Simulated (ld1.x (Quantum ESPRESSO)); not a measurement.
# As: generating and testing a TM potential

Task: generate the file, and judge it by its errors in other configurations, its logarithmic derivatives, its ghosts and its cutoff.

Program: ld1.x (Quantum ESPRESSO) 7.5. Reference atom: PBE, scalar-relativistic, spherical and spin-unpolarised. All values are calculated.

## Step 1: Starting point

The settings as typed:

```json
{
 "element": "arsenic (As, Z = 33)",
 "type": "norm-conserving Troullier–Martins (Kleinman–Bylander form)",
 "frozen core": "[Ar] 3d10",
 "valence charge": "5",
 "reference configuration": "4s2 4p1 (charge +2)",
 "partial waves": "4s (bound): rc 1.35 bohr; 4d channel at 0.45 Ry: rc 1.35 bohr; 4p (bound): rc 1.45 bohr",
 "local potential": "the p channel",
 "core correction": "Bessel-smoothed model core inside 0.80 bohr"
}
```

The nodes and maxima of the atom's own shells, from an earlier all-electron run, set the scale for the radii.

All-electron outer shells of the reference configuration (PBE, scalar-relativistic, ld1.x):

```tsv
shell	level (eV)	outermost node (bohr)	outermost maximum (bohr)
4s	-33.45	0.73	1.57
4p	-22.67	0.77	1.83
4d	-9.95	0.92	2.87
4f	-4.10	–	5.63
```

## Step 2: Generating the potential

Contents of As.in:

```
 &input
   title='As', zed=33., rel=1, dft='PBE', iswitch=3,
   config='[Ar] 3d10 4s2 4p1 4d-2',
   nld=3, rlderiv=1.60, eminld=-4.0, emaxld=5.0, deld=0.02
 /
 &inputp
   pseudotype=2, tm=.true., lloc=1,
   nlcc=.true., new_core_ps=.true., rcore=0.80,
   file_pseudopw='As.UPF', file_wfcaegen='ae.wfc', file_wfcncgen='nc.wfc', file_beta='beta', file_chi='chi'
 /
3
4S  1  0   2.00   0.00  1.35  1.35  0.0
4D  3  2  -2.00   0.45  1.35  1.35  0.0
4P  2  1   1.00   0.00  1.45  1.45  0.0
 &test
   configts(1)='4s2 4p1'
 /
```

Command:

```
$ ld1.x < As.in > As.out
```

Output in As.out (without the banner and most projector matrices):

```text
     Program LD1 v.7.5
     --------------------------- All-electron run ----------------------------

     As
     scalar relativistic calculation

     atomic number is 33.00
     dft =PBE   lsd =0 sic =0 latt =0  beta=0.20 tr2=1.0E-14
     Exchange-correlation= PBE
                           (   1   4   3   4   0   0   0)
     mesh =1209 r(mesh) =  99.83237 a.u. xmin = -7.00 dx = 0.01250
     1 Ry =  13.60569312 eV, c = 137.03599908

     n l     nl                  e(Ry)          e(Ha)          e(eV)
     1 0     1S 1( 2.00)      -862.9649      -431.4824    -11741.2351
     2 0     2S 1( 2.00)      -110.8521       -55.4261     -1508.2202
     2 1     2P 1( 6.00)       -97.3963       -48.6981     -1325.1437
     3 0     3S 1( 2.00)       -15.5570        -7.7785      -211.6632
     3 1     3P 1( 6.00)       -11.3946        -5.6973      -155.0309
     3 2     3D 1(10.00)        -4.5524        -2.2762       -61.9382
     4 0     4S 1( 2.00)        -2.4583        -1.2292       -33.4470
     4 1     4P 1( 1.00)        -1.6661        -0.8331       -22.6685

     final scf error:  2.3E-15 reached in  22 iterations

     Etot =   -4519.627442 Ry,   -2259.813721 Ha,  -61492.664003 eV

     Ekin =    4606.782096 Ry,    2303.391048 Ha,   62678.463489 eV
     Encl =  -10846.304000 Ry,   -5423.152000 Ha, -147571.483744 eV
     Eh   =    1885.989507 Ry,     942.994754 Ha,   25660.194466 eV
     Exc  =    -166.095045 Ry,     -83.047523 Ha,   -2259.838214 eV

     normalization and overlap integrals

     s(1S/1S) =  1.000000  <r> =   0.0455  <r2> =    0.0028  r(max) =   0.0296
     s(2S/2S) =  1.000000  <r> =   0.2027  <r2> =    0.0485  r(max) =   0.1701
     s(2P/2P) =  1.000000  <r> =   0.1772  <r2> =    0.0385  r(max) =   0.1358
     s(3S/3S) =  1.000000  <r> =   0.5982  <r2> =    0.4123  r(max) =   0.5239
     s(3P/3P) =  1.000000  <r> =   0.6169  <r2> =    0.4472  r(max) =   0.5239
     s(3D/3D) =  1.000000  <r> =   0.6752  <r2> =    0.5747  r(max) =   0.4740
     s(4S/4S) =  1.000000  <r> =   1.8077  <r2> =    3.7148  r(max) =   1.5738
     s(4P/4P) =  1.000000  <r> =   2.1460  <r2> =    5.2768  r(max) =   1.8285

     ------------------------ End of All-electron run ------------------------

     --------------------- Generating NC pseudopotential ---------------------

      Generating local pot.: lloc=1, matching radius rcloc =   1.4500

      Computing core charge for nlcc:

       r > 0.80 : true rho core
      Core charge pseudized with two Bessel functions
      Integrated core pseudo-charge :  20.46

      Wfc   4S  rcut= 1.355  Using Troullier-Martins method

      Wfc   4D  rcut= 1.355  Using Troullier-Martins method

     ------------------- End of pseudopotential generation -------------------

     [... the all-electron block is printed once more ...]


     Computing logarithmic derivative in   1.60362
     Computing logarithmic derivative in   1.60362
     Computing the partial wave expansion
     R is outside the sphere for l=    0 j= 0.00
       no projector for channel:   1
     R is outside the sphere for l=    2 j= 0.00

     ---------------------- Testing the pseudopotential ----------------------

     As
     scalar relativistic calculation

     atomic number is 33.00   valence charge is  5.00
     dft =PBE   lsd =0 sic =0 latt =0  beta=0.20 tr2=1.0E-14
     mesh =1209 r(mesh) =  99.83237 xmin = -7.00 dx = 0.01250

     n l     nl             e AE (Ry)        e PS (Ry)    De AE-PS (Ry)
     1 0     4S   1( 2.00)       -2.45831       -2.45831        0.00000
     2 1     4P   1( 1.00)       -1.66610       -1.66609       -0.00001

     eps = 3.1E-15  iter =  7

     Etot =   -4519.627442 Ry,   -2259.813721 Ha,  -61492.664003 eV
     Etotps =   -72.491436 Ry,     -36.245718 Ha,    -986.296234 eV

     Ekin =       2.849928 Ry,       1.424964 Ha,      38.775240 eV
     Encl =     -15.139070 Ry,      -7.569535 Ha,    -205.977537 eV
     Ehrt =       4.211938 Ry,       2.105969 Ha,      57.306339 eV
     Ecxc =     -64.480465 Ry,     -32.240232 Ha,    -877.301413 eV
     (Ecc =     -62.017140 Ry,     -31.008570 Ha,    -843.786176 eV)
     Epseu=       0.066232 Ry,       0.033116 Ha,       0.901137 eV

     ---------------------- End of pseudopotential test ----------------------
```

It took 1.1 s on 1 thread of Neoverse-V2, shared host. (Generation and the later configuration tests together.)

Partial waves on a coarse radial grid (AE all-electron, PS pseudo):

```
r (bohr)    4p AE   4p PS    4s AE   4s PS
   0.072   0.1782  0.0035   0.0754  0.0236
   0.145   0.1680  0.0139   0.2489  0.0480
   0.217  -0.0026  0.0305   0.0807  0.0726
   0.290  -0.1819  0.0528  -0.1670  0.0987
   0.362  -0.2970  0.0791  -0.3399  0.1259
   0.435  -0.3395  0.1089  -0.4062  0.1555
   0.507  -0.3208  0.1402  -0.3787  0.1872
   0.580  -0.2587  0.1730  -0.2860  0.2227
   0.652  -0.1715  0.2062  -0.1578  0.2620
   0.725  -0.0694  0.2406  -0.0119  0.3069
   0.798   0.0371  0.2765   0.1354  0.3580
   0.870   0.1406  0.3141   0.2728  0.4148
   0.942   0.2387  0.3549   0.3971  0.4774
   1.015   0.3303  0.4001   0.5070  0.5452
   1.088   0.4127  0.4492   0.5997  0.6139
   1.160   0.4845  0.5003   0.6745  0.6781
   1.232   0.5467  0.5518   0.7335  0.7340
   1.305   0.6003  0.6013   0.7787  0.7787
   1.378   0.6448  0.6449   0.8104  0.8104
   1.450   0.6804  0.6804   0.8301  0.8301
   1.522   0.7083  0.7083   0.8398  0.8398
   1.595   0.7294  0.7294   0.8407  0.8407
   1.668   0.7438  0.7438   0.8340  0.8340
   1.740   0.7522  0.7522   0.8211  0.8211
   1.812   0.7553  0.7553   0.8030  0.8030
   1.885   0.7537  0.7537   0.7804  0.7804
```

## Step 3: Configuration tests

Contents of As.test.in:

```
 &input
   title='As', zed=33., rel=1, dft='PBE', iswitch=2,
   config='[Ar] 3d10 4s2 4p1 4d-2'
 /
 &test
   file_pseudo='As.UPF', nconf=8,
   configts(1)='4s2 4p1',
   configts(2)='4s2 4p3',
   configts(3)='4s2 4p2',
   configts(4)='4s2 4p0',
   configts(5)='4s1 4p3',
   configts(6)='4s2 4p3.3',
   configts(7)='4s1 4p4',
   configts(8)='4s2 4p2.5'
 /
```

Command:

```
$ ld1.x < As.test.in > As.test.out
```

As.test.out, the pseudopotential blocks:

```text
     ---------------------- Testing the pseudopotential ----------------------

     As
     scalar relativistic calculation

     atomic number is 33.00   valence charge is  5.00
     dft =PBE   lsd =0 sic =0 latt =0  beta=0.20 tr2=1.0E-14
     mesh =1209 r(mesh) =  99.83237 xmin = -7.00 dx = 0.01250

     n l     nl             e AE (Ry)        e PS (Ry)    De AE-PS (Ry)
     1 0     4S   1( 2.00)       -2.45831       -2.45831        0.00000
     2 1     4P   1( 1.00)       -1.66610       -1.66609       -0.00001

     eps = 1.8E-15  iter =  7

     Etot =   -4519.627442 Ry,   -2259.813721 Ha,  -61492.664003 eV
     Etotps =   -72.491436 Ry,     -36.245718 Ha,    -986.296233 eV

     Ekin =       2.849928 Ry,       1.424964 Ha,      38.775240 eV
     Encl =     -15.139070 Ry,      -7.569535 Ha,    -205.977537 eV
     Ehrt =       4.211938 Ry,       2.105969 Ha,      57.306339 eV
     Ecxc =     -64.480465 Ry,     -32.240232 Ha,    -877.301413 eV
     (Ecc =     -62.017140 Ry,     -31.008570 Ha,    -843.786176 eV)
     Epseu=       0.066232 Ry,       0.033116 Ha,       0.901137 eV

     ---------------------- End of pseudopotential test ----------------------

     ---------------------- Testing the pseudopotential ----------------------

     As
     scalar relativistic calculation

     atomic number is 33.00   valence charge is  5.00
     dft =PBE   lsd =0 sic =0 latt =0  beta=0.20 tr2=1.0E-14
     mesh =1209 r(mesh) =  99.83237 xmin = -7.00 dx = 0.01250

     n l     nl             e AE (Ry)        e PS (Ry)    De AE-PS (Ry)
     1 0     4S   1( 2.00)       -1.06528       -1.06354       -0.00174
     2 1     4P   1( 3.00)       -0.38182       -0.38165       -0.00017

     eps = 7.5E-15  iter = 12

     Etot =   -4521.616832 Ry,   -2260.808416 Ha,  -61519.731037 eV
     Etotps =   -74.480040 Ry,     -37.240020 Ha,   -1013.352572 eV
     dEtot_ae =      -1.989390 Ry
     dEtot_ps =      -1.988604 Ry,   Delta E=      -0.000786 Ry

     Ekin =       4.088625 Ry,       2.044313 Ha,      55.628583 eV
     Encl =     -22.841461 Ry,     -11.420731 Ha,    -310.773910 eV
     Ehrt =       9.827803 Ry,       4.913902 Ha,     133.714072 eV
     Ecxc =     -65.607775 Ry,     -32.803888 Ha,    -892.639257 eV
     (Ecc =     -62.017140 Ry,     -31.008570 Ha,    -843.786176 eV)
     Epseu=       0.052768 Ry,       0.026384 Ha,       0.717940 eV

     ---------------------- End of pseudopotential test ----------------------

     ---------------------- Testing the pseudopotential ----------------------

     As
     scalar relativistic calculation

     atomic number is 33.00   valence charge is  5.00
     dft =PBE   lsd =0 sic =0 latt =0  beta=0.20 tr2=1.0E-14
     mesh =1209 r(mesh) =  99.83237 xmin = -7.00 dx = 0.01250

     n l     nl             e AE (Ry)        e PS (Ry)    De AE-PS (Ry)
     1 0     4S   1( 2.00)       -1.71657       -1.71472       -0.00184
     2 1     4P   1( 2.00)       -0.98044       -0.97968       -0.00075

     eps = 5.2E-15  iter = 12

     Etot =   -4520.944389 Ry,   -2260.472195 Ha,  -61510.581986 eV
     Etotps =   -73.807999 Ry,     -36.903999 Ha,   -1004.208983 eV
     dEtot_ae =      -1.316947 Ry
     dEtot_ps =      -1.316563 Ry,   Delta E=      -0.000385 Ry

     Ekin =       3.623915 Ry,       1.811958 Ha,      49.305878 eV
     Encl =     -19.284597 Ry,      -9.642299 Ha,    -262.380314 eV
     Ehrt =       6.887240 Ry,       3.443620 Ha,      93.705670 eV
     Ecxc =     -65.092699 Ry,     -32.546349 Ha,    -885.631282 eV
     (Ecc =     -62.017140 Ry,     -31.008570 Ha,    -843.786176 eV)
     Epseu=       0.058142 Ry,       0.029071 Ha,       0.791065 eV

     ---------------------- End of pseudopotential test ----------------------

     ---------------------- Testing the pseudopotential ----------------------

     As
     scalar relativistic calculation

     atomic number is 33.00   valence charge is  5.00
     dft =PBE   lsd =0 sic =0 latt =0  beta=0.20 tr2=1.0E-14
     mesh =1209 r(mesh) =  99.83237 xmin = -7.00 dx = 0.01250

     n l     nl             e AE (Ry)        e PS (Ry)    De AE-PS (Ry)
     1 0     4S   1( 2.00)       -3.26556       -3.27182        0.00626  !
     2 1     4P   1( 0.00)       -2.41608       -2.42075        0.00467

     eps = 5.5E-15  iter =  4

     Etot =   -4517.591313 Ry,   -2258.795657 Ha,  -61464.961066 eV
     Etotps =   -70.453163 Ry,     -35.226581 Ha,    -958.564114 eV
     dEtot_ae =       2.036128 Ry
     dEtot_ps =       2.038273 Ry,   Delta E=      -0.002145 Ry

     Ekin =       1.768260 Ry,       0.884130 Ha,      24.058405 eV
     Encl =     -10.554263 Ry,      -5.277131 Ha,    -143.598057 eV
     Ehrt =       2.057201 Ry,       1.028601 Ha,      27.989652 eV
     Ecxc =     -63.801689 Ry,     -31.900845 Ha,    -868.066204 eV
     (Ecc =     -62.017140 Ry,     -31.008570 Ha,    -843.786176 eV)
     Epseu=       0.077327 Ry,       0.038664 Ha,       1.052091 eV

     ---------------------- End of pseudopotential test ----------------------

     ---------------------- Testing the pseudopotential ----------------------

     As
     scalar relativistic calculation

     atomic number is 33.00   valence charge is  5.00
     dft =PBE   lsd =0 sic =0 latt =0  beta=0.20 tr2=1.0E-14
     mesh =1209 r(mesh) =  99.83237 xmin = -7.00 dx = 0.01250

     n l     nl             e AE (Ry)        e PS (Ry)    De AE-PS (Ry)
     1 0     4S   1( 1.00)       -1.78309       -1.78334        0.00025
     2 1     4P   1( 3.00)       -1.03360       -1.03360       -0.00000

     eps = 7.2E-15  iter =  7

     Etot =   -4520.201533 Ry,   -2260.100767 Ha,  -61500.474919 eV
     Etotps =   -73.065502 Ry,     -36.532751 Ha,    -994.106794 eV
     dEtot_ae =      -0.574092 Ry
     dEtot_ps =      -0.574066 Ry,   Delta E=      -0.000026 Ry

     Ekin =       4.084950 Ry,       2.042475 Ha,      55.578578 eV
     Encl =     -18.887920 Ry,      -9.443960 Ha,    -256.983246 eV
     Ehrt =       6.645785 Ry,       3.322893 Ha,      90.420514 eV
     Ecxc =     -64.939035 Ry,     -32.469518 Ha,    -883.540583 eV
     (Ecc =     -62.017140 Ry,     -31.008570 Ha,    -843.786176 eV)
     Epseu=       0.030718 Ry,       0.015359 Ha,       0.417942 eV

     ---------------------- End of pseudopotential test ----------------------

     ---------------------- Testing the pseudopotential ----------------------

     As
     scalar relativistic calculation

     atomic number is 33.00   valence charge is  5.00
     dft =PBE   lsd =0 sic =0 latt =0  beta=0.20 tr2=1.0E-14
     mesh =1209 r(mesh) =  99.83237 xmin = -7.00 dx = 0.01250

     n l     nl             e AE (Ry)        e PS (Ry)    De AE-PS (Ry)
     1 0     4S   1( 2.00)       -0.89417       -0.89258       -0.00159
     2 1     4P   1( 3.30)       -0.22500       -0.22502        0.00003

     eps = 6.2E-16  iter = 12

     Etot =   -4521.707525 Ry,   -2260.853762 Ha,  -61520.964971 eV
     Etotps =   -74.570725 Ry,     -37.285362 Ha,   -1014.586400 eV
     dEtot_ae =      -2.080083 Ry
     dEtot_ps =      -2.079289 Ry,   Delta E=      -0.000794 Ry

     Ekin =       4.166566 Ry,       2.083283 Ha,      56.689015 eV
     Encl =     -23.755472 Ry,     -11.877736 Ha,    -323.209662 eV
     Ehrt =      10.702147 Ry,       5.351074 Ha,     145.610132 eV
     Ecxc =     -65.735668 Ry,     -32.867834 Ha,    -894.379324 eV
     (Ecc =     -62.017140 Ry,     -31.008570 Ha,    -843.786176 eV)
     Epseu=       0.051702 Ry,       0.025851 Ha,       0.703439 eV

     ---------------------- End of pseudopotential test ----------------------

     ---------------------- Testing the pseudopotential ----------------------

     As
     scalar relativistic calculation

     atomic number is 33.00   valence charge is  5.00
     dft =PBE   lsd =0 sic =0 latt =0  beta=0.20 tr2=1.0E-14
     mesh =1209 r(mesh) =  99.83237 xmin = -7.00 dx = 0.01250

     n l     nl             e AE (Ry)        e PS (Ry)    De AE-PS (Ry)
     1 0     4S   1( 1.00)       -1.12970       -1.12954       -0.00016
     2 1     4P   1( 4.00)       -0.42908       -0.42913        0.00004

     eps = 1.4E-15  iter = 15

     Etot =   -4520.924689 Ry,   -2260.462344 Ha,  -61510.313946 eV
     Etotps =   -73.788723 Ry,     -36.894361 Ha,   -1003.946715 eV
     dEtot_ae =      -1.297247 Ry
     dEtot_ps =      -1.297287 Ry,   Delta E=       0.000040 Ry

     Ekin =       4.523727 Ry,       2.261864 Ha,      61.548442 eV
     Encl =     -22.436587 Ry,     -11.218293 Ha,    -305.265315 eV
     Ehrt =       9.559423 Ry,       4.779712 Ha,     130.062579 eV
     Ecxc =     -65.463336 Ry,     -32.731668 Ha,    -890.674062 eV
     (Ecc =     -62.017140 Ry,     -31.008570 Ha,    -843.786176 eV)
     Epseu=       0.028050 Ry,       0.014025 Ha,       0.381641 eV

     ---------------------- End of pseudopotential test ----------------------

     ---------------------- Testing the pseudopotential ----------------------

     As
     scalar relativistic calculation

     atomic number is 33.00   valence charge is  5.00
     dft =PBE   lsd =0 sic =0 latt =0  beta=0.20 tr2=1.0E-14
     mesh =1209 r(mesh) =  99.83237 xmin = -7.00 dx = 0.01250

     n l     nl             e AE (Ry)        e PS (Ry)    De AE-PS (Ry)
     1 0     4S   1( 2.00)       -1.37738       -1.37546       -0.00192
     2 1     4P   1( 2.50)       -0.66826       -0.66775       -0.00052

     eps = 7.0E-15  iter = 14

     Etot =   -4521.355539 Ry,   -2260.677769 Ha,  -61516.175960 eV
     Etotps =   -74.218879 Ry,     -37.109439 Ha,   -1009.799289 eV
     dEtot_ae =      -1.728097 Ry
     dEtot_ps =      -1.727443 Ry,   Delta E=      -0.000654 Ry

     Ekin =       3.895318 Ry,       1.947659 Ha,      52.998508 eV
     Encl =     -21.149774 Ry,     -10.574887 Ha,    -287.757330 eV
     Ehrt =       8.345533 Ry,       4.172767 Ha,     113.546761 eV
     Ecxc =     -65.365073 Ry,     -32.682537 Ha,    -889.337126 eV
     (Ecc =     -62.017140 Ry,     -31.008570 Ha,    -843.786176 eV)
     Epseu=       0.055116 Ry,       0.027558 Ha,       0.749898 eV

     ---------------------- End of pseudopotential test ----------------------
```

Energies count from the reference configuration 4s2 4p1; the error is all-electron less pseudo.

| valence configuration | charge | ΔE all-electron (eV) | error AE − PS (meV) |
| --- | --- | --- | --- |
| 4s2 4p3 | 0 | -27.067 | -11 |
| 4s2 4p2 | +1 | -17.918 | -5.2 |
| 4s2 4p0 | +3 | 27.703 | -29 |
| 4s1 4p3 | +1 | -7.811 | -0.4 |
| 4s2 4p3.3 | -0.3 | -28.301 | -11 |
| 4s1 4p4 | 0 | -17.650 | +0.5 |
| 4s2 4p2.5 | +0.5 | -23.512 | -8.9 |

## Step 4: Scattering by logarithmic derivatives

Taken from the files of the generation run. The phase is arctan(r·u′/u) with u = r·R, unwrapped, with energies in Ry. A pole is an energy at which the radial function vanishes at the test radius. The pseudo phase is shifted by a multiple of π to meet the all-electron one at the reference energy. Levels narrower than the energy grid can be missing from the poles. The last column is the largest difference on the grid between −1 and +1 Ry.

| channel | radius (bohr) | reference (Ry) | poles AE | poles PS | window around the reference with phases within 0.05 rad (Ry) | largest difference near zero (rad) |
| --- | --- | --- | --- | --- | --- | --- |
| s | 1.60 | -2.46 | 3.79 | 4.20 | the whole range | 0.006 |
| p | 1.60 | -1.67 | none | 4.17 | below 2.4 | 0.041 |
| d | 1.60 | 0.45 | none | -1.37 | -0.7 to 1.5 | 0.073 |

Phases (rad) along the scan:

```
E (Ry)    d AE    d PS    s AE    s PS
 -4.00   1.455   4.364   0.837   0.837
 -3.52   1.367   4.337   0.661   0.661
 -3.04   1.315   4.302   0.393   0.394
 -2.56   1.274   4.250   0.013   0.013
 -2.08   1.233   4.144  -0.412  -0.412
 -1.60   1.190   3.268  -0.759  -0.757
 -1.12   1.139   1.282  -0.994  -0.992
 -0.64   1.075   1.115  -1.149  -1.146
 -0.16   0.992   1.002  -1.255  -1.251
  0.32   0.876   0.877  -1.331  -1.326
  0.80   0.709   0.713  -1.388  -1.382
  1.28   0.457   0.483  -1.433  -1.425
  1.76   0.098   0.171  -1.469  -1.460
  2.24  -0.320  -0.199  -1.499  -1.489
  2.72  -0.679  -0.544  -1.524  -1.514
  3.20  -0.930  -0.807  -1.546  -1.535
  3.68  -1.097  -0.992  -1.567  -1.553
  4.16  -1.211  -1.122  -1.585  -1.569
  4.64  -1.293  -1.215  -1.602  -1.584
```

## Step 5: Cutoff and ghost test in a Bessel basis

This step uses the generator's waves and projectors in a separate script. Basis: spherical Bessel functions vanishing at 20 bohr, q² up to the cutoff; potential fixed at the reference.

All-electron valence levels (Ry): 4s -2.4583, 4p -1.6661. The lowest levels of each channel (Ry) by cutoff; the last column sums, over occupied levels, occupation times the distance from the level at 400 Ry. A positive value at high cutoff is not a bound level.

```
cutoff (Ry)     s #1     d #1     p #1     f #1  Σ f·Δε (mRy)
          8  -2.3211  -0.7602  -1.6504  -0.2993         290.1
         18  -2.4419  -0.7628  -1.6562  -0.2996          42.7
         30  -2.4467  -0.7645  -1.6580  -0.2996          31.2
         45  -2.4561  -0.7650  -1.6644  -0.2996           6.0
         50  -2.4566  -0.7650  -1.6651  -0.2996           4.4
         70  -2.4572  -0.7657  -1.6655  -0.2996           2.8
         90  -2.4581  -0.7693  -1.6659  -0.2996           0.7
        110  -2.4581  -0.7797  -1.6660  -0.2996           0.5
        400  -2.4583  -1.5299  -1.6661  -0.2996           0.0
```

The sum stays within 10 mRy from 45 Ry and within 1 mRy from 90 Ry. The sum leaves out empty levels, which can need more. Ghost test: ghost state, bound below the all-electron valence or empty levels of the same l: d at -20.8 eV.

## Step 6: What came out

| quantity | value |
| --- | --- |
| cutoffs for 10 and 1 mRy, occupied levels | 45 Ry and 90 Ry |
| bound ghosts | d at -20.82 eV |
| largest test error (AE − PS) | -29 meV, for 4s2 4p0 |
| largest phase difference near zero energy, channels read | 0.073 rad |

**Reading.** It has a bound ghost (d), a state that the atom doesn't have, and that rules the file out. The worst unpolarised test, 4s2 4p0, is off by 29 meV on 27.7 eV; by total energies transferability rates as fair. The potential is of middling hardness: the looser tolerance needs 45 Ry. The slowest occupied level is 4s: taken alone it needs 80 Ry to come within 1 mRy, against 50 Ry for 4p. Of the channels read, d scatters worst near zero energy, by up to 0.07 rad. The pseudo curves have a pole with no partner nearby in the atom's: d at -1.37 Ry. These are tests on the free atom; a crystal test is still owed.
